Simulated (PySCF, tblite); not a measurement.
# C21H11N: electronic excitations, NMR shifts, part 2 of 2

tblite 0.8.0 and PySCF 2.14.0. Atoms count from 0. The steps go on from the part before.

### 5 NMR shifts: GIAO PBE/pcSseg-1

What the job is given:

```
{"job": {"kind": "nmr", "basis": "pcSseg-1", "pop": false, "xc": "PBE"}, "charge": 0, "multiplicity": 1}
N     -1.817353    -0.750721    -4.272919
C     -1.860423    -0.516346    -3.147579
C     -1.909775    -0.232980    -1.783787
C     -0.820482    -0.132104    -0.925401
C      0.566659    -0.280209    -1.180443
C      1.418474    -0.124595    -0.133614
C      0.937569     0.182475     1.204002
C     -0.450875     0.329519     1.452733
C     -1.304867     0.173938     0.405876
C     -2.752539     0.256453     0.320469
C     -3.721588     0.517712     1.268633
C     -5.053315     0.528399     0.872043
C     -5.411123     0.282878    -0.446562
C     -4.450392     0.018675    -1.411764
C     -3.120289     0.006458    -1.024092
C      2.015416     0.282436     2.055145
C      3.219323     0.046895     1.311020
C      4.548737     0.035689     1.705551
C      5.520463    -0.227431     0.750155
C      5.175202    -0.474139    -0.570316
C      3.844241    -0.465826    -0.980066
C      2.868709    -0.206110    -0.041726
H      0.910175    -0.508259    -2.179171
H     -0.801528     0.557918     2.448676
H     -3.453469     0.709801     2.297127
H     -5.823323     0.731343     1.602157
H     -6.454517     0.297554    -0.724705
H     -4.731504    -0.171986    -2.437401
H      1.976610     0.500637     3.107596
H      4.823108     0.227304     2.732718
H      6.561391    -0.240618     1.037951
H      5.951852    -0.676139    -1.293642
H      3.589268    -0.659526    -2.011513
```

Method: GIAO PBE/pcSseg-1 NMR shielding, non-relativistic, gas phase.

The log of the run:

```text
start: PBE on a coarse grid of 29088 points
cycle   1  E = -860.0846228630  dE =  3.914e+00  |g| = 7.687e-01  |ddm| = 7.382e+00
cycle   2  E = -859.7908250491  dE =  2.938e-01  |g| = 1.353e+00  |ddm| = 3.017e+00
cycle   3  E = -860.1405428281  dE = -3.497e-01  |g| = 6.562e-01  |ddm| = 2.146e+00
cycle   4  E = -860.2344768428  dE = -9.393e-02  |g| = 2.133e-01  |ddm| = 8.119e-01
cycle   5  E = -860.2387629978  dE = -4.286e-03  |g| = 1.756e-01  |ddm| = 4.513e-01
cycle   6  E = -860.2500864475  dE = -1.132e-02  |g| = 4.917e-02  |ddm| = 2.771e-01
cycle   7  E = -860.2508578335  dE = -7.714e-04  |g| = 1.481e-02  |ddm| = 7.439e-02
cycle   8  E = -860.2508978491  dE = -4.002e-05  |g| = 8.245e-03  |ddm| = 2.500e-02
final grid: 274374 points
cycle   9  E = -860.4281831145  dE =  7.444e-05  |g| = 3.110e-02  |ddm| = 2.258e-01
cycle  10  E = -860.4256173212  dE =  2.566e-03  |g| = 9.402e-02  |ddm| = 1.476e-01
cycle  11  E = -860.4280393369  dE = -2.422e-03  |g| = 3.342e-02  |ddm| = 1.331e-01
cycle  12  E = -860.4284247982  dE = -3.855e-04  |g| = 1.138e-02  |ddm| = 5.259e-02
cycle  13  E = -860.4284698866  dE = -4.509e-05  |g| = 2.078e-03  |ddm| = 1.663e-02
cycle  14  E = -860.4284725346  dE = -2.648e-06  |g| = 9.374e-04  |ddm| = 2.977e-03
cycle  15  E = -860.4284725157  dE =  1.888e-08  |g| = 2.948e-04  |ddm| = 1.092e-03
cycle  16  E = -860.4284723229  dE =  1.928e-07  |g| = 9.454e-05  |ddm| = 4.102e-04
converged SCF energy = -860.4284723229

GIAO shielding tensors (ppm)
atom      isotropic    diamagn.    paramagn.     s11        s22        s33       span
  0 N      -79.281     345.820    -425.101   -222.244   -195.745    180.144    402.388
  1 C       62.394     262.098    -199.705    -47.912    -43.045    278.138    326.050
  2 C       65.867     252.783    -186.916      4.049     68.887    124.664    120.615
  3 C       33.468     253.254    -219.786    -46.466     11.557    135.313    181.780
  4 C       57.828     253.717    -195.889    -24.794     35.157    163.120    187.913
  5 C       37.331     253.467    -216.136    -37.562     25.075    124.479    162.042
  6 C       39.517     256.202    -216.685    -33.711     15.806    136.457    170.168
  7 C       54.930     251.089    -196.159    -26.137     32.443    158.483    184.620
  8 C       40.590     253.991    -213.401    -35.774     29.821    127.722    163.495
  9 C       40.948     250.588    -209.639    -39.731     16.585    145.991    185.722
 10 C       59.225     243.696    -184.471    -34.697     40.441    171.932    206.629
 11 C       50.058     251.397    -201.339    -53.338     36.008    167.504    220.842
 12 C       50.531     251.741    -201.210    -52.222     36.475    167.340    219.562
 13 C       55.515     237.127    -181.612    -37.001     34.437    169.110    206.111
 14 C       35.221     251.644    -216.424    -35.418      7.653    133.427    168.845
 15 C       34.842     248.398    -213.556    -38.434     20.360    122.601    161.035
 16 C       34.168     260.654    -226.485    -35.301      2.934    134.871    170.172
 17 C       52.713     241.781    -189.068    -38.983     34.270    162.853    201.836
 18 C       50.221     252.605    -202.384    -51.990     37.101    165.551    217.540
 19 C       47.910     252.382    -204.472    -55.235     33.234    165.732    220.967
 20 C       57.539     245.736    -188.197    -35.885     37.553    170.949    206.835
 21 C       36.955     251.265    -214.311    -42.185     12.526    140.522    182.707
 22 H       24.607      36.408     -11.801     21.958     22.896     28.967      7.008
 23 H       24.848      35.587     -10.740     22.518     23.754     28.271      5.754
 24 H       24.460      34.173      -9.713     21.267     23.892     28.220      6.953
 25 H       24.610      26.496      -1.885     22.165     24.669     26.997      4.832
 26 H       24.594      24.375       0.218     22.137     24.754     26.890      4.754
 27 H       24.367      29.535      -5.168     21.430     23.504     28.167      6.738
 28 H       25.155      35.194     -10.039     22.925     24.906     27.635      4.710
 29 H       24.775      30.149      -5.374     22.715     24.063     27.547      4.833
 30 H       24.824      24.964      -0.140     22.891     24.791     26.788      3.897
 31 H       24.738      27.154      -2.417     22.795     24.343     27.075      4.280
 32 H       24.532      34.840     -10.308     21.797     23.561     28.239      6.443
```

Run time: 38 s. Hardware: 1 thread of Intel Xeon 6975P-C, shared host; peak memory 0.64 GiB.

The references, computed at this level on geometries of the same kind, shield at (ppm): 1H TMS 31.64, 13C TMS 182.6, 15N NH3 267.3. Their shielding less the atom's gives the shift. The references are single molecules in the gas phase, so shifts against H2O, NH3, PH3, H3PO4 or CFCl3 are not on the usual liquid scales and can be off by tens of ppm.

| atoms | environment | σ (ppm) | δ (ppm) |
| --- | --- | --- | --- |
| C3 | substituted aromatic carbon | 33.5 | 149.2 |
| C16 | substituted aromatic carbon | 34.2 | 148.5 |
| C15 | carbon bonded to 2 C, H, in a 5-membered ring | 34.8 | 147.8 |
| C14 | substituted aromatic carbon | 35.2 | 147.4 |
| C21 | substituted aromatic carbon | 37.0 | 145.7 |
| C5 | substituted aromatic carbon | 37.3 | 145.3 |
| C6 | substituted aromatic carbon | 39.5 | 143.1 |
| C8 | substituted aromatic carbon | 40.6 | 142.0 |
| C9 | substituted aromatic carbon | 40.9 | 141.7 |
| C19 | aromatic CH | 47.9 | 134.7 |
| C11 | aromatic CH | 50.1 | 132.6 |
| C18 | aromatic CH | 50.2 | 132.4 |
| C12 | aromatic CH | 50.5 | 132.1 |
| C17 | aromatic CH | 52.7 | 129.9 |
| C7 | aromatic CH | 54.9 | 127.7 |
| C13 | aromatic CH | 55.5 | 127.1 |
| C20 | aromatic CH | 57.5 | 125.1 |
| C4 | aromatic CH | 57.8 | 124.8 |
| C10 | aromatic CH | 59.2 | 123.4 |
| C1 | nitrile carbon | 62.4 | 120.2 |
| C2 | carbon bonded to 3 C, in a 5-membered ring | 65.9 | 116.8 |
| H27 | hydrogen on an aromatic CH | 24.37 | 7.27 |
| H24 | hydrogen on an aromatic CH | 24.46 | 7.18 |
| H32 | hydrogen on an aromatic CH | 24.53 | 7.11 |
| H26 | hydrogen on an aromatic CH | 24.59 | 7.05 |
| H22 | hydrogen on an aromatic CH | 24.61 | 7.03 |
| H25 | hydrogen on an aromatic CH | 24.61 | 7.03 |
| H31 | hydrogen on an aromatic CH | 24.74 | 6.90 |
| H29 | hydrogen on an aromatic CH | 24.77 | 6.87 |
| H30 | hydrogen on an aromatic CH | 24.82 | 6.82 |
| H23 | hydrogen on an aromatic CH | 24.85 | 6.79 |
| H28 | hydrogen on a carbon bonded to 2 C, in a 5-membered ring | 25.16 | 6.48 |
| N0 | nitrile nitrogen | -79.3 | 346.6 |

Ring of atoms C2, C3, C8, C9, C14: NICS(0) 6.9, NICS(1) 1.9, NICS(1)zz 15.5 ppm (means of both faces).

Ring of atoms C3, C4, C5, C6, C7, C8: NICS(0) 7.9, NICS(1) 2.8, NICS(1)zz 16.2 ppm (means of both faces).

Ring of atoms C5, C6, C15, C16, C21: NICS(0) 12.3, NICS(1) 5.4, NICS(1)zz 25.2 ppm (means of both faces).

### 6 Results

This closing draws on all 2 parts.

| quantity | value |
| --- | --- |
| strongest single infrared mode (GFN2-xTB) | 2333 cm⁻¹, 318 km/mol |
| zero-point energy (GFN2-xTB) | 152.0 kcal/mol |
| lowest singlet (PBE0/def2-SVP) | 1.86 eV (668 nm), f = 0.000 |
| brightest single state of those computed | state 2, 2.66 eV, f = 0.673 |
| lowest triplet | 0.97 eV |
| surface potential, least and greatest | -1.71 V and 1.28 V |
| 13C shifts against TMS (PBE/pcSseg-1) | 149.2, 148.5, 147.8, 147.4, 145.7, 145.3, 143.1, 142.0, 141.7, 134.7, 132.6, 132.4, 132.1, 129.9 ppm and more |
| 1H shifts against TMS (PBE/pcSseg-1) | 7.27, 7.18, 7.11, 7.05, 7.03, 7.03, 6.90, 6.87, 6.82, 6.79, 6.48 ppm |
| 15N shifts against NH3 (PBE/pcSseg-1) | 346.6 ppm |

No mode is imaginary among the 93: a minimum at this level. The strongest single mode, at 2333 cm⁻¹, moves mainly C1 and N0. Unscaled tight-binding wavenumbers are off by several per cent, some by more. Its intensities can rank the bands wrongly. The lowest singlet, at 1.86 eV, is HOMO−1→LUMO 0.99 and is dark; of the 6 states computed, the strongest absorption comes from state 2 at 2.66 eV. State 2 absorbs in the visible (466 nm). The lowest triplet lies 0.89 eV below the lowest singlet. At PBE0/def2-SVP, counted by nearest atom on the grid, the HOMO lies on C2, C15 about 14 % each; N0 7 %, the LUMO on C2, C15 about 15 % each; C7 8 %. At PBE/pcSseg-1: The widest tensor belongs to N0: span 402 ppm, with a paramagnetic part of -425 ppm. NICS(1)zz of 16 ppm above the planar ring from C2 marks a paratropic (antiaromatic) ring current. NICS(1)zz of 16 ppm above the planar ring from C3 marks a paratropic (antiaromatic) ring current. NICS(1)zz of 25 ppm above the planar ring from C5 marks a paratropic (antiaromatic) ring current.
